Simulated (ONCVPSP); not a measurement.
**Pseudopotential generation for F: ONCV, PBE**

Aim: build the potential from the settings below, then test how well it stands in for the atom: other configurations, scattering, ghost states and the plane-wave cutoff that it needs.

Program: ONCVPSP 4.0.1.1 (patched build). Reference atom: PBE, scalar-relativistic, spherical and spin-unpolarised. All values are calculated.

## (1) Starting point

Typed settings, in words:

- element: fluorine (F, Z = 9)
- type: optimised norm-conserving Vanderbilt (ONCV)
- frozen core: [He]
- valence charge: 7
- reference configuration: 2s2 2p4 (charge +1)
- partial waves: 2s: rc 0.65 bohr, ncon 4, nbas 7, qcut 12.2 1/bohr, 2 projectors, debl 1 Ha; 2p: rc 0.80 bohr, ncon 4, nbas 9, qcut 8.7 1/bohr, 2 projectors, debl 3.3 Ha; d scattering state at 0.24 Ha: rc 0.80 bohr, ncon 4, nbas 7, qcut 10.1 1/bohr, 1 projector
- local potential: polynomial inside 0.50 bohr (lpopt 5, dvloc0 0 Ha)
- core correction: polynomial model core, fcfact 0.6

The outer shells as boxes (Hund's rule for the drawing; the calculation is spin-unpolarised):

```
[He] core
2s [↑↓]
2p [↑↓][↑ ][↑ ]
```

## (2) Generating the potential

Input file F.dat:

```
# ATOM AND REFERENCE CONFIGURATION
# atsym  z   nc   nv     iexc    psfile
  F 9.00    1    2        4      upf
#
#   n    l    f
    1    0    2.00
    2    0    2.00
    2    1    4.00
#
# PSEUDOPOTENTIAL AND OPTIMIZATION
# lmax
    2
#
#   l,   rc,      ep,       ncon, nbas, qcut
    0    0.65    0.00    4    7   12.20
    1    0.80    0.00    4    9    8.70
    2    0.80    0.24    4    7   10.10
#
# LOCAL POTENTIAL
# lloc, lpopt,  rc(5),   dvloc0
    4    5    0.50    0.00
#
# VANDERBILT-KLEINMAN-BYLANDER PROJECTORs
# l, nproj, debl
    0    2    1.00
    1    2    3.30
    2    1    1.70
#
# MODEL CORE CHARGE
# icmod, fcfact, rcfact
    1    0.60    0.00
#
# LOG DERIVATIVE ANALYSIS
# epsh1, epsh2, depsh
   -3.00    5.00    0.02
#
# OUTPUT GRID
# rlmax, drl
    6.00    0.01
#
# TEST CONFIGURATIONS
# ncnf
    4
# nvcnf
#   n    l    f
    2
    2    0    2.00
    2    1    5.00
#
    2
    2    0    2.00
    2    1    3.00
#
    2
    2    0    2.00
    2    1    2.00
#
    2
    2    0    1.00
    2    1    6.00
#
```

Launch:

```sh
$ oncvpsp.x < F.dat > F.out
```

What the program wrote to F.out (without the consistency checks and plot data):

```text
ONCVPSP  (Optimized Norm-Conservinng Vanderbilt PSeudopotential)
scalar-relativistic version 4.0.1.1, modified

#   n    l    f        energy (Ha)
    1    0    2.00    -2.5141048E+01
    2    0    2.00    -1.7414611E+00
    2    1    4.00    -1.0403216E+00

Reference configufation results
  iterations    23
  all-electron total energy (Ha)   -9.90317940D+01

Begin loop to  construct optimized pseudo wave functions
and semi-local pseudopoentials for all angular momenta

WARNING wellstate: negative energy specified for n= 3 l=  0
WARNING scattering state with energy  0.25000000
WARNING will be used for the first projector

   Wellstate for l =  0  n =  3
     eigenvalue =   0.2500
     asymptotic potential =   0.7500
     half-point radius =  2.3025

Calculating optimized projector #   1

 for l=   0

    Fraction of norm inside rc  0.238042
    Optimizing pswf for qcut=  12.21 a_B^-1,  ecut=  74.53 Ha
    Residual kinetic energy error=  7.14D-05 Ha

    Energy error per electron        Cutoff
         Ha          eV             Ha
         0.01000     0.27211       42.80
         0.00100     0.02721       59.24
         0.00010     0.00272       72.73
         0.00001     0.00027      124.13

Calculating optimized projector #   2

 for l=   0

    Fraction of norm inside rc  0.041047
    Optimizing pswf for qcut=  12.21 a_B^-1,  ecut=  74.53 Ha
    Residual kinetic energy error=  1.36D-04 Ha

    Energy error per electron        Cutoff
         Ha          eV             Ha
         0.01000     0.27211       29.24
         0.00100     0.02721       47.93
         0.00010     0.00272      103.59
         0.00001     0.00027      365.62

   Wellstate for l =  1  n =  4
     eigenvalue =   2.2597
     asymptotic potential =   2.7597
     half-point radius =  2.6366

Calculating optimized projector #   1

 for l=   1

    Fraction of norm inside rc  0.434383
    Optimizing pswf for qcut=   8.70 a_B^-1,  ecut=  37.88 Ha
    Residual kinetic energy error=  2.98D-02 Ha

    Energy error per electron        Cutoff
         Ha          eV             Ha
         0.01000     0.27211       73.02
         0.00100     0.02721      378.56
         0.00010     0.00272      441.79
         0.00001     0.00027      591.42

Calculating optimized projector #   2

 for l=   1

    Fraction of norm inside rc  0.055554
    Optimizing pswf for qcut=   8.70 a_B^-1,  ecut=  37.88 Ha
    Residual kinetic energy error=  1.29D-02 Ha

    Energy error per electron        Cutoff
         Ha          eV             Ha
         0.01000     0.27211       39.67
         0.00100     0.02721       80.83
         0.00010     0.00272      314.08
         0.00001     0.00027      546.23

   Wellstate for l =  2  n =  3
     eigenvalue =   0.2400
     asymptotic potential =   0.7400
     half-point radius =  4.3600

Calculating optimized projector #   1

 for l=   2

    Fraction of norm inside rc  0.002579
    Optimizing pswf for qcut=  10.11 a_B^-1,  ecut=  51.12 Ha
    Residual kinetic energy error=  1.04D-05 Ha

    Energy error per electron        Cutoff
         Ha          eV             Ha
         0.01000     0.27211        4.93
         0.00100     0.02721       14.86
         0.00010     0.00272       32.02
         0.00001     0.00027       51.34

Construct Vanderbilt / Kleinmman-Bylander projectors

B matrix Hermiticity error, ll=   0
   1   2    1.1461E-04

  Orthonormal projector coefficients  3.2976E+01  1.1212E+01

B matrix Hermiticity error, ll=   1
   1   2   -1.9845E-04

  Orthonormal projector coefficients -3.4574E+01 -6.0611E+00

Model core correction analysis
  based on d2Exc/dn_idn_j

d2excae - all-electron derivatives

   -3.146536D-02   -2.893371D-02
   -2.860948D-02   -3.212373D-02

d2excps - pseudofunction derivatives with no core correction

   -2.991445D-02   -3.132460D-02
   -3.099823D-02   -3.503830D-02

rms 2nd derivative error    2.362335E-03

Polynomial model core charge

d2excps - pseudofunction derivatives with core correction

   -3.013266D-02   -3.104187D-02
   -3.071702D-02   -3.415208D-02

rms 2nd derivative error    1.922000E-03

Pseudoatom total energy  -23.403128

Diagnostic tests using Vanderbilt-Kleinman-Bylander pseudopotentials
  1 or more projectors used as specified by nproj input data

   l    rcore       rmatch      e in        delta e   norm test  slope test

   0   0.6518857   0.6716784  -1.7414611  -0.0000274   1.0000692   1.0000040
   0   0.6518857   0.6716784   0.2500000   0.0000674   1.0002907   1.0002907

   1   0.8037126   0.8281151  -1.0403216  -0.0000181   1.0000633   1.0001034
   1   0.8037126   0.8281151   2.2596784  -0.0000101   1.0002665   1.0002665

   2   0.8037126   0.8281151   0.2400000   0.0001229   1.0000037   1.0000037

 Testing for bound ghosts
   n   l    E NL Schr. Eq   E Basis Diag.   E Cutoff

   1   0       -1.741488       -1.595185    438.00

   2   1       -1.040340       -0.983218    609.72

   3   2       -0.063435        1.419782    279.32

 Testing for highly-localized positive-energy ghosts
       l    <radius>/rc     E Basis Diag.   E Cutoff

Test configuration 0

   n   l     f        eae           eps        diff
   1   0  2.0000  -25.14104769
   2   0  2.0000   -1.74146106   -1.74148844   -2.74D-05
   2   1  4.0000   -1.04032161   -1.04033968   -1.81D-05

    Total energies and differences
      AE_ref= -9.90317940D+01  AE_tst= -9.90317940D+01  dif=  0.00D+00
      PS_ref= -2.34031285D+01  PS_tst= -2.34031285D+01  dif= -1.07D-14
      PSP excitation error=  1.07D-14

Test configuration 1

   n   l     f        eae           eps        diff
   1   0  2.0000  -24.37853201
   2   0  2.0000   -1.09878951   -1.09840645    3.83D-04
   2   1  5.0000   -0.40834358   -0.40858572   -2.42D-04

    Total energies and differences
      AE_ref= -9.90317940D+01  AE_tst= -9.97443626D+01  dif= -7.13D-01
      PS_ref= -2.34031285D+01  PS_tst= -2.41159554D+01  dif= -7.13D-01
      PSP excitation error=  2.58D-04

Test configuration 2

   n   l     f        eae           eps        diff
   1   0  2.0000  -26.10145694
   2   0  2.0000   -2.49865894   -2.49838791    2.71D-04
   2   1  3.0000   -1.80083139   -1.79884049    1.99D-03

    Total energies and differences
      AE_ref= -9.90317940D+01  AE_tst= -9.76211871D+01  dif=  1.41D+00
      PS_ref= -2.34031285D+01  PS_tst= -2.19932162D+01  dif=  1.41D+00
      PSP excitation error=  6.95D-04

Test configuration 3

   n   l     f        eae           eps        diff
   1   0  2.0000  -27.24451375
   2   0  2.0000   -3.35182559   -3.34923293    2.59D-03
   2   1  2.0000   -2.67390524   -2.66588695    8.02D-03

    Total energies and differences
      AE_ref= -9.90317940D+01  AE_tst= -9.53928083D+01  dif=  3.64D+00
      PS_ref= -2.34031285D+01  PS_tst= -1.97692974D+01  dif=  3.63D+00
      PSP excitation error=  5.15D-03

Test configuration 4

   n   l     f        eae           eps        diff
   1   0  2.0000  -24.40167746
   2   0  1.0000   -1.11640207   -1.11515533    1.25D-03
   2   1  6.0000   -0.42409330   -0.42454403   -4.51D-04

    Total energies and differences
      AE_ref= -9.90317940D+01  AE_tst= -9.90529817D+01  dif= -2.12D-02
      PS_ref= -2.34031285D+01  PS_tst= -2.34257309D+01  dif= -2.26D-02
      PSP excitation error=  1.41D-03
```

Run time: 4.7 s. Hardware: 1 thread of Neoverse-N1, shared host.

The projector energies used in the s channel were -1.741, 0.250 Ha; the program set a typed value aside.

Partial waves on a coarse radial grid (AE all-electron, PS pseudo):

```
r (bohr)    2s AE   2s PS   2p AE   2p PS
   0.040  -0.3502  0.0345  0.0312  0.0134
   0.080  -0.4649  0.0724  0.1049  0.0516
   0.120  -0.4384  0.1168  0.1998  0.1102
   0.160  -0.3306  0.1697  0.3028  0.1859
   0.200  -0.1806  0.2321  0.4053  0.2765
   0.240  -0.0131  0.3040  0.5025  0.3797
   0.280   0.1558  0.3842  0.5910  0.4897
   0.320   0.3165  0.4705  0.6698  0.5979
   0.360   0.4634  0.5599  0.7383  0.6974
   0.400   0.5933  0.6490  0.7965  0.7849
   0.440   0.7058  0.7344  0.8450  0.8615
   0.480   0.8002  0.8129  0.8839  0.9262
   0.520   0.8775  0.8819  0.9142  0.9752
   0.560   0.9385  0.9395  0.9363  1.0025
   0.600   0.9849  0.9849  0.9512  1.0074
   0.640   1.0179  1.0178  0.9596  0.9957
   0.680   1.0394  1.0393  0.9624  0.9788
   0.720   1.0505  1.0504  0.9602  0.9645
   0.760   1.0529  1.0528  0.9537  0.9541
   0.800   1.0479  1.0478  0.9437  0.9436
   0.840   1.0365  1.0364  0.9305  0.9305
   0.880   1.0199  1.0198  0.9148  0.9148
   0.920   0.9990  0.9989  0.8970  0.8969
   0.960   0.9746  0.9746  0.8775  0.8774
   1.000   0.9475  0.9475  0.8565  0.8565
   1.040   0.9183  0.9183  0.8345  0.8345
```

Densities times 4π (e/bohr³); a dash where the program caps the true core:

| r (bohr) | pseudo valence | true core | model core |
| --- | --- | --- | --- |
| 0.040 | 1.935 | – | 176.9 |
| 0.120 | 5.265 | – | 158.1 |
| 0.200 | 10.34 | 160.5 | 100.6 |
| 0.280 | 16 | 41.42 | 39.63 |
| 0.360 | 19.85 | 10.85 | 10.85 |
| 0.440 | 20.91 | 2.909 | 2.909 |
| 0.520 | 19.82 | 0.7921 | 0.7921 |
| 0.600 | 16.66 | 0.2183 | 0.2183 |
| 0.680 | 12.96 | 0.06078 | 0.06078 |
| 0.760 | 10.14 | 0.01714 | 0.01714 |
| 0.840 | 7.954 | 0.00486 | 0.00486 |
| 0.920 | 6.161 | 0.001384 | 0.001384 |
| 1.000 | 4.73 | 0.0003979 | 0.0003979 |

## (3) Transferability, from the output's test configurations

Excitation and ionisation energies from 2s2 2p4, with the error of the potential.

```tsv
valence configuration	charge	ΔE all-electron (eV)	error AE − PS (meV)
2s2 2p5	0	-19.390	+7.0
2s2 2p3	+2	38.385	+19
2s2 2p2	+3	99.022	+140
2s1 2p6	0	-0.577	+38
```

## (4) Scattering by logarithmic derivatives

Taken from the files of the generation run. The phase is arctan(r·R′/R) of the radial function R, unwrapped, with energies in Ha. A pole is an energy at which the radial function vanishes at the test radius. The pseudo phase is shifted by a multiple of π to meet the all-electron one at the reference energy. Levels narrower than the energy grid can be missing from the poles. The last column is the largest difference on the grid between −0.5 and +0.5 Ha.

| channel | radius (bohr) | reference (Ha) | poles AE | poles PS | window around the reference with phases within 0.05 rad (Ha) | largest difference near zero (rad) |
| --- | --- | --- | --- | --- | --- | --- |
| s | 0.66 | -1.74 | none | none | the whole range | 0.000 |
| p | 0.81 | -1.04 | 3.80 | 3.80 | the whole range | 0.000 |
| d | 0.81 | 0.24 | none | none | the whole range | 0.000 |

Phases (rad) along the scan:

```csv
E (Ha),s AE,s PS,p AE,p PS
-2.98,-0.290,-0.290,-0.057,-0.057
-2.54,-0.399,-0.399,-0.276,-0.277
-2.10,-0.502,-0.502,-0.491,-0.491
-1.66,-0.599,-0.599,-0.684,-0.684
-1.22,-0.688,-0.688,-0.847,-0.847
-0.78,-0.768,-0.768,-0.982,-0.982
-0.34,-0.841,-0.841,-1.091,-1.091
0.10,-0.906,-0.906,-1.181,-1.181
0.54,-0.965,-0.965,-1.255,-1.255
0.98,-1.018,-1.018,-1.317,-1.317
1.42,-1.065,-1.065,-1.371,-1.371
1.86,-1.108,-1.108,-1.417,-1.417
2.30,-1.147,-1.147,-1.458,-1.458
2.74,-1.181,-1.181,-1.494,-1.494
3.18,-1.213,-1.213,-1.528,-1.528
3.62,-1.242,-1.242,-1.559,-1.559
4.06,-1.268,-1.269,-1.588,-1.588
4.50,-1.293,-1.293,-1.616,-1.616
4.94,-1.315,-1.316,-1.644,-1.644
```

## (5) Convergence and ghost test

From the same output: the cutoffs (Ha) at which the residual kinetic energy of the hardest occupied pseudo-wave falls to 1 and 0.1 mHa per electron are 379 Ha and 442 Ha.

The program's own ghost test: no bound ghost flagged; no localised positive-energy state flagged.

Cutoff (Ha) at which the first wave of each channel reaches a given error (Ha per electron):

```csv
error,s,p,d
1.0e-02,42.8,73.0,4.9
3.2e-03,51.2,231.2,8.9
1.0e-03,59.2,378.6,14.9
3.2e-04,66.1,414.2,22.6
1.0e-04,72.7,441.8,32.0
3.2e-05,83.9,527.3,41.2
1.0e-05,124.1,591.4,51.3
```

## (6) Outcome

| quantity | value |
| --- | --- |
| cutoffs for 1 and 0.1 mHa per electron, occupied waves | 379 Ha and 442 Ha |
| bound ghosts | none found |
| GHOST(+) flags | none at low energy |
| largest test error (AE − PS) | +140 meV, for 2s2 2p2 |
| largest phase difference near zero energy, channels read | 0.000 rad |
| rms error of d²Exc/dn², without and with the model core | 2.36 and 1.92 mHa |
| projector energies reset by the program | s: -1.741, 0.250 Ha |

**Reading.** By total energies transferability is fair for so large an energy: the largest error is 140 meV on 99.0 eV, for 2s2 2p2. That test lies far up in energy; among those under 40 eV, nearer to bonding, the largest error is 38 meV. It counts as very hard, with 379 Ha needed at the looser tolerance. At the looser tolerance the 2p wave is the slowest; 2s needs 59 Ha. The program's ghost test flags no bound state. Near zero energy the phases of the channels with partial waves agree within 0.001 rad. All of this concerns the isolated atom, not yet a solid.
